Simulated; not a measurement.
# AcAgS2 (NaFeO2 type): response to moved atoms and strain, part 2 of 2

Aim: move atoms of AcAgS2 (NaFeO2 type) or strain its cell, and read the forces, the stress and the rise in energy. The start comes from a prototype table, not from a measured structure.

DFT PBE, scalar-relativistic, plane waves, PAW. Earlier steps stand in the parts before.

### 6 All atoms moved at random (σ = 0.15 Å), cell strained at random (1 %)

File input.yaml:

```yaml
crystal:
  lattice:
    - [2.1735122639, 1.2596430613, 5.8668907046]
    - [-2.2316599798, 1.2672803036, 5.8869712172]
    - [-0.0224598121, -2.6111590179, 5.895103925]
  atoms:
    - { symbol: Ag, position: [0.4984372132, 0.5021518987, 0.4995485927] }
    - { symbol: Ac, position: [-0.0614858882, 0.02191729, 0.012572379] }
    - { symbol: S, position: [0.268604395, 0.254088044, 0.2447153797] }
    - { symbol: S, position: [0.7944442799, 0.7218427673, 0.7431636486] }
basis:
  ecutwfc: 600
  ecutrho_ratio: 5
kpoints:
  mp_grid: { grid: [6, 6, 6] }
hamiltonian:
  xc: pbe
scf:
  occupations: { method: gaussian, width: 0.05 }
output:
  forces: true
  stress: true
  eigenvalues: true
```

Launch:

```console
dft run input.yaml --threads 2 --pin off --max-ram 3072MiB --backend cpu --events-out ev --progress --plain --runs-dir out
```

The log of the run, cut to the lines that bear on the results:

```text
Warning: RAYON_NUM_THREADS=2 ignored (pool sized by the plan → 2); use --threads N
[...]
Pseudopotentials: kind: paw
Pseudopotential: Ag, paw, valence charge 19, recommended cutoff 420 eV (normal), Ag.paw
Pseudopotential: Ac, paw, valence charge 21, recommended cutoff 590 eV (normal), Ac.paw
Pseudopotential: S, paw, valence charge 6, recommended cutoff 420 eV (normal), S.paw
Functional definition: PBE
[...]
Crystal: 4 atoms, lattice volume = 100.408 Å³
Basis set: ecut = 600 eV, 3337 PW (Γ), FFT grids on a1−a2, a1−a3, a1, exchange–correlation on 80×80×120 points (8 copies of the dense FFT grid, shifted against one another)
Bands: 32, of which v1, the nominal top of the filled ones, is band 26 counted from 1 (25 counted from 0)
Symmetry: 1 space group operations
Space group: P1 (ITA 1), of the structure as read, at distance tolerance 4.6e-5 Å
k-points: 112 of 216 (time reversal used)
[...]
SCF iter   1: F=—  HF=-25437.659669 eV  |F-HF|=—  |Δ(HF+E_count)|=         —  Δρ=8.12e-2  dr2=1.87e1  ethr=3.10e-3  ⟨swp⟩=12.6  Hψ=22244  notcnv=0
[...]
SCF iter   9: F=-25433.966584 eV  HF=-25433.966584 eV  |F-HF|=1.05e-8  |Δ(HF+E_count)|=   1.79e-7  Δρ=4.62e-6  dr2=2.54e-8  ethr=1.92e-10  ⟨swp⟩=14.5  Hψ=20897  notcnv=0
[...]
SCF converged after 9 iterations
Free energy (F): -25433.966584 eV
[...]
E sigma→0 (E₀):  -25433.966584 eV
Fermi energy:    10.539164 eV
[...]
--- Forces (eV/Å), atoms counted from 1 ---
  atom   1  Ag    -0.04778424    -0.00862524    -0.28227399
  atom   2  Ac     2.12855934     1.02522827     1.52371728
  atom   3  S     -1.63508022    -1.12936210    -1.60697026
  atom   4  S     -0.44563311     0.11278594     0.36550835
[...]
--- Stress (GPa, compression-positive) ---
        5.597761       2.007257       1.885290
        2.007257       1.274756       2.123067
        1.885290       2.123067       1.999618
  P = ⅓ Tr σ = 2.9574 GPa (29.574 kbar)
--- Band table (eV; the first three rows and the last of 112) ---
[...]
```

It took 36 s on 2 threads of Arm Neoverse V1, shared host; peak memory 0.84 GiB.

This gives: volume 25.102 Å³/atom, pressure 2.96 GPa, mesh gap 1.76 eV.

Forces on the atoms, as numbers:

```
atom  x (eV/Å)  y (eV/Å)  z (eV/Å)
 Ag1    -0.048    -0.009    -0.282
 Ac2     2.129     1.025     1.524
  S3    -1.635    -1.129    -1.607
  S4    -0.446     0.113     0.366
```

### 7 All atoms moved at random (σ = 0.03 Å), cell strained at random (1 %)

File input.yaml:

```yaml
crystal:
  lattice:
    - [2.2276394679, 1.2210962598, 5.9629434771]
    - [-2.2103083388, 1.2143254637, 5.9579280496]
    - [0.0028018831, -2.5931419027, 5.9944622481]
  atoms:
    - { symbol: Ag, position: [0.4912726077, 0.5082496739, 0.4974547446] }
    - { symbol: Ac, position: [0.0057085474, 0.0013749563, -0.008353836] }
    - { symbol: S, position: [0.2413403688, 0.2576470099, 0.2436694369] }
    - { symbol: S, position: [0.7616784762, 0.7327283598, 0.7672296545] }
basis:
  ecutwfc: 600
  ecutrho_ratio: 5
kpoints:
  mp_grid: { grid: [6, 6, 6] }
hamiltonian:
  xc: pbe
scf:
  occupations: { method: gaussian, width: 0.05 }
output:
  forces: true
  stress: true
  eigenvalues: true
```

Launch:

```console
dft run input.yaml --threads 2 --pin off --max-ram 3072MiB --backend cpu --events-out ev --progress --plain --runs-dir out
```

The log of the run, cut to the lines that bear on the results:

```text
Warning: RAYON_NUM_THREADS=2 ignored (pool sized by the plan → 2); use --threads N
[...]
[... 5 set-up lines as earlier in the session ...]
[...]
Crystal: 4 atoms, lattice volume = 100.989 Å³
Basis set: ecut = 600 eV, 3351 PW (Γ), FFT grids on a1−a3, a2−a3, a2, exchange–correlation on 80×80×120 points (8 copies of the dense FFT grid, shifted against one another)
Bands: 32, of which v1, the nominal top of the filled ones, is band 26 counted from 1 (25 counted from 0)
[... 1 set-up line as earlier in the session ...]
Space group: P1 (ITA 1), of the structure as read, at distance tolerance 4.7e-5 Å
k-points: 112 of 216 (time reversal used)
[...]
SCF iter   1: F=—  HF=-25437.988063 eV  |F-HF|=—  |Δ(HF+E_count)|=         —  Δρ=8.14e-2  dr2=1.95e1  ethr=3.10e-3  ⟨swp⟩=13.9  Hψ=22640  notcnv=0
[...]
SCF iter   9: F=-25434.443158 eV  HF=-25434.443158 eV  |F-HF|=1.69e-8  |Δ(HF+E_count)|=   2.26e-7  Δρ=4.29e-6  dr2=2.39e-8  ethr=1.92e-10  ⟨swp⟩=14.8  Hψ=20909  notcnv=0
[...]
SCF converged after 9 iterations
Free energy (F): -25434.443158 eV
[...]
E sigma→0 (E₀):  -25434.443158 eV
Fermi energy:    10.582873 eV
[...]
--- Forces (eV/Å), atoms counted from 1 ---
  atom   1  Ag    -0.01499383     0.01694753    -0.00739526
  atom   2  Ac     0.03048792    -0.17735395     0.03638642
  atom   3  S      0.24238621    -0.10683509    -0.11094750
  atom   4  S     -0.25787942     0.26722859     0.08193237
[...]
--- Stress (GPa, compression-positive) ---
       -0.236920      -0.894283      -1.092637
       -0.894283      -0.709014       1.069436
       -1.092637       1.069436      -0.387987
  P = ⅓ Tr σ = -0.4446 GPa (-4.446 kbar)
--- Band table (eV; the first three rows and the last of 112) ---
[...]
```

Wall time 35 s (2 threads of Arm Neoverse V1, shared host); peak memory 0.84 GiB.

Result: volume 25.247 Å³/atom, pressure -0.44 GPa, mesh gap 1.81 eV.

Forces on the atoms, as numbers:

```
atom  x (eV/Å)  y (eV/Å)  z (eV/Å)
 Ag1    -0.015     0.017    -0.007
 Ac2     0.030    -0.177     0.036
  S3     0.242    -0.107    -0.111
  S4    -0.258     0.267     0.082
```

### 8 Results

This closing draws on all 2 parts.

| change | change of free energy (meV/atom) | largest force (eV/Å) | largest change of stress (GPa) |
| --- | --- | --- | --- |
| atom 1 (Ag) moved 0.08 Å along y | -0.06 | 0.015 | 0.05 |
| atom 3 (S) moved 0.08 Å along x | 2.51 | 0.254 | 0.73 |
| strain e5 = -0.02, atoms carried along | 1.01 | 0.114 | 0.65 |
| strain e5 = +0.02, atoms carried along | 1.01 | 0.114 | 0.65 |
| all atoms moved at random (σ = 0.15 Å), cell strained at random (1 %) | 127.73 | 2.811 | 5.63 |
| all atoms moved at random (σ = 0.03 Å), cell strained at random (1 %) | 8.59 | 0.380 | 1.09 |

Moving atom 1 by 0.08 Å meets a driving force of 0.005 eV/Å along the move, a force constant of about -0.1 eV/Å². Moving atom 3 by 0.08 Å meets a restoring force of 0.252 eV/Å along the move, a force constant of about 3.1 eV/Å². The strain e5 = -0.02 changes that stress component by +0.65 GPa (compression positive), a ratio of 33 GPa; that is a secant over a finite strain with the atoms carried along, not the elastic constant. The strain e5 = +0.02 changes that stress component by -0.65 GPa (compression positive), a ratio of 33 GPa; that is a secant over a finite strain with the atoms carried along, not the elastic constant. No change lowers the energy by more than 0.5 meV/atom; other distortions weren't tried. Spin–orbit coupling is left out, though the cell holds Ac; in elements this heavy it can shift levels and gaps by tenths of an eV.
